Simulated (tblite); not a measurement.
# HfNH4ClO2 (SMILES [NH2][Hf]([OH])([OH])[Cl]): GFN2-xTB

Aim: the energy difference between two shapes of HfNH4ClO2 at GFN2-xTB, from 2 runs. 

The results are computed with tblite 0.8.0.

7 further runs of the same task are left out: 1 that didn't finish, 6 set aside as unsound or not needed.

## Step 1: The system as given

HfNH4ClO2: 9 atoms, total charge 0, spin state singlet. SMILES: `[NH2][Hf]([OH])([OH])[Cl]`. Geometry: a GFN2-xTB relaxation, a rough one for these elements and not checked as a minimum. This is one conformer, not always the lowest.

Bond lengths: N1–Hf2 2.002 Å, Hf2–O3 1.868 Å, Hf2–O4 1.867 Å, Hf2–Cl5 2.281 Å, N1–H6 1.023 Å, N1–H7 1.023 Å, O3–H8 0.966 Å, O4–H9 0.962 Å. Some angles: N1–Hf2–O3 104.9°, N1–Hf2–O4 102.6°, N1–Hf2–Cl5 123.9°, O3–Hf2–O4 110.7°, O3–Hf2–Cl5 97.4°, O4–Hf2–Cl5 116.5°, Hf2–N1–H6 114.0°, Hf2–N1–H7 116.8°, Hf2–O3–H8 109.9°, Hf2–O4–H9 117.2°.

## Step 2: The charge distribution at GFN2-xTB

run.py

```python
import json
import numpy as np
from tblite.interface import Calculator

symbols = ["N", "Hf", "O", "O", "Cl", "H", "H", "H", "H"]
numbers = np.array([7, 72, 8, 8, 17, 1, 1, 1, 1])
positions = np.array([  # bohr
    [-0.974853, 1.910135, 2.272566],
    [-0.179127, 0.178088, -0.994336],
    [3.199344, -0.804797, -0.702449],
    [-2.305863, -2.635903, -0.909147],
    [0.160986, 2.215647, -4.778343],
    [0.539725, 2.083366, 3.461506],
    [-2.392658, 1.147215, 3.341319],
    [4.110967, -0.349051, -2.216233],
    [-2.158521, -3.744719, 0.525098],
])

calculator = Calculator("GFN2-xTB", numbers, positions, charge=0, uhf=0)
calculator.set("verbosity", 0)
calculator.add("bond-orders")
calculator.add("molecular-multipoles")
sp = calculator.singlepoint()

thr = 0.2
print(f"E(total): {sp.get('energy'):.8f} Eh")
eps = np.atleast_2d(sp.get("orbital-energies")) * 27.211386
occ = np.atleast_2d(sp.get("orbital-occupations"))
filled = occ.sum(axis=0) if eps.shape[0] == 1 else occ[0]
homo = np.nonzero(filled > 0.5)[0].max()
print("  MO   occupation   energy/eV")
for i in range(max(0, homo - 4), min(eps.shape[1], homo + 5)):
    print(f"{i + 1:4d} {filled[i]:10.4f} {eps[0, i]:12.4f}")
mu = sp.get("dipole") * 2.541746
print(f"Dipole moment: {np.linalg.norm(mu):.4f} D, components " + " ".join(f"{c:.4f}" for c in mu))
q = sp.get("charges")
print("atom     charge    atomic energy/Eh")
for i, (s, e) in enumerate(zip(symbols, sp.get("energies"))):
    print(f"{s:<2}{i + 1:<3} {q[i]:9.4f} {e:14.6f}")
bo = sp.get("bond-orders")
bo = bo[..., 0] if bo.ndim == 3 else bo
print("Wiberg-Mayer bond orders above {}:".format(thr))
for i in range(len(symbols)):
    for k in range(i):
        if bo[i, k] > thr:
            print(f"  {symbols[k]}{k + 1}-{symbols[i]}{i + 1}  {bo[i, k]:.3f}")
print("traceless quadrupole (xx xy yy xz yz zz, e bohr^2):", np.round(sp.get("quadrupole"), 4))
out = {k: np.asarray(sp.get(k)).tolist() for k in ("energy", "gradient", "charges", "dipole", "orbital-energies", "orbital-occupations", "bond-orders", "energies", "quadrupole")}
out.update(symbols=symbols, positions=(positions * 0.529177210903).tolist())
json.dump(out, open("results.json", "w"))
```

Command:

```
python run.py
```

The program printed:

```text
E(total): -19.24528972 Eh
  MO   occupation   energy/eV
  12     2.0000     -12.0354
  13     2.0000     -11.7529
  14     2.0000     -11.7152
  15     2.0000     -11.6588
  16     2.0000     -10.6555
  17     0.0000      -7.5418
  18     0.0000      -7.3860
  19     0.0000      -7.0768
  20     0.0000      -6.1976
Dipole moment: 3.5202 D, components -0.1897 -1.2285 3.2934
atom     charge    atomic energy/Eh
N 1     -0.4990      -2.984871
Hf2      1.0611      -1.610413
O 3     -0.6129      -4.169814
O 4     -0.6108      -4.169510
Cl5     -0.3609      -4.607555
H 6      0.1911      -0.443219
H 7      0.1846      -0.445812
H 8      0.3270      -0.405126
H 9      0.3199      -0.408969
Wiberg-Mayer bond orders above 0.2:
  N1-Hf2  1.004
  Hf2-O3  0.960
  Hf2-O4  0.946
  Hf2-Cl5  0.876
  N1-H6  0.898
  N1-H7  0.908
  O3-H8  0.846
  O4-H9  0.854
traceless quadrupole (xx xy yy xz yz zz, e bohr^2): [ 3.1181  2.1197 -0.2035 -8.4372  5.7221 -2.9146]
```

Wall time 0.14 s (1 thread of Intel Xeon Platinum 8488C (Sapphire Rapids), shared host).

Atomic charges (e):

| atom | Mulliken |
| --- | --- |
| N1 | -0.499 |
| Hf2 | +1.061 |
| O3 | -0.613 |
| O4 | -0.611 |
| Cl5 | -0.361 |
| H6 | +0.191 |
| H7 | +0.185 |
| H8 | +0.327 |
| H9 | +0.320 |

## Step 3: The distorted shape at the same level

molecule.xyz

```xyz
9

N     -0.478929     1.010046     1.068145
Hf    -0.145424     0.147914    -0.444911
O      1.611972    -0.435966    -0.467927
O     -1.221024    -1.458354    -0.522245
Cl     0.143470     1.200303    -2.468288
H      0.157436     1.095608     1.829957
H     -1.261772     0.603983     1.834779
H      2.164798    -0.187612    -1.109881
H     -1.167637    -1.939068     0.240618
```

script.py

```python
import json
import numpy as np
from tblite.interface import Calculator
from tblite.interface import symbols_to_numbers

symbols = list(map(str, np.loadtxt("molecule.xyz", skiprows=2, usecols=0, dtype=str, ndmin=1)))
numbers = np.array(symbols_to_numbers(symbols))
positions = np.loadtxt("molecule.xyz", skiprows=2, usecols=(1, 2, 3), ndmin=2) / 0.52917721

tb = Calculator("GFN2-xTB", numbers, positions, charge=0, uhf=0)
tb.add("bond-orders")
tb.add("molecular-multipoles")
res = tb.singlepoint()

thr = 0.3
print(f"Energy: {res.get('energy'):.8f} Eh")
eps = np.atleast_2d(res.get("orbital-energies")) * 27.211386
occ = np.atleast_2d(res.get("orbital-occupations"))
filled = occ.sum(axis=0) if eps.shape[0] == 1 else occ[0]
homo = np.nonzero(filled > 0.5)[0].max()
print(f"HOMO {eps[0, homo]:.4f} eV")
if homo + 1 < eps.shape[1]:
    print(f"LUMO {eps[0, homo + 1]:.4f} eV, gap {eps[0, homo + 1] - eps[0, homo]:.4f} eV")
mu = res.get("dipole") * 2.541746
print(f"Dipole moment: {np.linalg.norm(mu):.4f} D, components " + " ".join(f"{c:.4f}" for c in mu))
q = res.get("charges")
print("atom     charge    atomic energy/Eh")
for i, (s, e) in enumerate(zip(symbols, res.get("energies"))):
    print(f"{s:<2}{i + 1:<3} {q[i]:9.4f} {e:14.6f}")
bo = res.get("bond-orders")
bo = bo[..., 0] if bo.ndim == 3 else bo
print("Bond orders above {}:".format(thr))
for i in range(len(symbols)):
    for k in range(i):
        if bo[i, k] > thr:
            print(f"  {symbols[k]}{k + 1}-{symbols[i]}{i + 1}  {bo[i, k]:.3f}")
print("traceless quadrupole (xx xy yy xz yz zz, e bohr^2):", np.round(res.get("quadrupole"), 4))
out = {k: np.asarray(res.get(k)).tolist() for k in ("energy", "gradient", "charges", "dipole", "orbital-energies", "orbital-occupations", "bond-orders", "energies", "quadrupole")}
out.update(symbols=symbols, positions=(positions * 0.529177210903).tolist())
json.dump(out, open("results.json", "w"))
```

Command:

```
python script.py
```

The program printed:

```text
------------------------------------------------------------
  cycle        total energy    energy error   density error
------------------------------------------------------------
      1     -18.48021999607  -1.8628126E+01   3.6383481E-01
      2     -18.13406509519   3.4615490E-01   3.4970292E-01
      3     -19.06935841552  -9.3529332E-01   1.7306668E-01
      4     -19.18031935970  -1.1096094E-01   9.3361392E-02
      5     -19.15263284741   2.7686512E-02   7.6012424E-02
      6     -19.18970396389  -3.7071116E-02   2.9458620E-02
      7     -19.19311045244  -3.4064886E-03   1.5729410E-02
      8     -19.19445674691  -1.3462945E-03   7.3180688E-03
      9     -19.19440619547   5.0551440E-05   4.6776427E-03
     10     -19.19450965355  -1.0345808E-04   1.8473254E-03
     11     -19.19450816969   1.4838592E-06   1.2001141E-03
     12     -19.19451635231  -8.1826205E-06   5.0778230E-04
     13     -19.19451672334  -3.7103201E-07   3.1811810E-04
     14     -19.19451730245  -5.7910794E-07   9.4808640E-05
     15     -19.19451733346  -3.1015215E-08   3.1350524E-05
     16     -19.19451733402  -5.5382188E-10   8.4299274E-06
------------------------------------------------------------

 total:                                   0.006 sec
Energy: -19.19451733 Eh
HOMO -11.1304 eV
LUMO -7.5671 eV, gap 3.5633 eV
Dipole moment: 5.2433 D, components -0.5113 -0.4388 5.1998
atom     charge    atomic energy/Eh
N 1     -0.5037      -2.975327
Hf2      1.0541      -1.608241
O 3     -0.6242      -4.162262
O 4     -0.6191      -4.168099
Cl5     -0.3499      -4.599665
H 6      0.2105      -0.431258
H 7      0.1728      -0.432811
H 8      0.3416      -0.403189
H 9      0.3179      -0.413665
Bond orders above 0.3:
  N1-Hf2  1.043
  Hf2-O3  0.979
  Hf2-O4  0.926
  Hf2-Cl5  0.903
  N1-H6  0.884
  N1-H7  0.892
  O3-H8  0.838
  O4-H9  0.859
traceless quadrupole (xx xy yy xz yz zz, e bohr^2): [ 4.3796 -0.1596 -1.856  -8.2873  7.0818 -2.5236]
```

Wall time 0.16 s (1 thread of Intel Xeon Platinum 8488C (Sapphire Rapids), shared host).

Atomic charges (e):

| atom | Mulliken |
| --- | --- |
| N1 | -0.504 |
| Hf2 | +1.054 |
| O3 | -0.624 |
| O4 | -0.619 |
| Cl5 | -0.350 |
| H6 | +0.211 |
| H7 | +0.173 |
| H8 | +0.342 |
| H9 | +0.318 |

## Step 4: Results

At GFN2-xTB:

| quantity | value |
| --- | --- |
| first shape: total energy | -19.24529 Eh |
| first shape: dipole moment | 3.52 D |
| first shape: HOMO energy | -10.66 eV |
| first shape: LUMO energy | -7.54 eV |
| first shape: HOMO–LUMO gap | 3.11 eV |
| first shape: largest force on an atom | 0.008 eV/Å |
| distorted shape: total energy | -19.19452 Eh |
| distorted shape: dipole moment | 5.24 D |
| distorted shape: HOMO energy | -11.13 eV |
| distorted shape: LUMO energy | -7.57 eV |
| distorted shape: HOMO–LUMO gap | 3.56 eV |
| distorted shape: largest force on an atom | 8.837 eV/Å |
| energy change with the atoms displaced | 1.382 eV |

**Reading.** With the atoms displaced the energy rises by 1.38 eV (32 kcal/mol). Mulliken charges (distorted shape) run from -0.62 on O3 to +1.05 on Hf2.
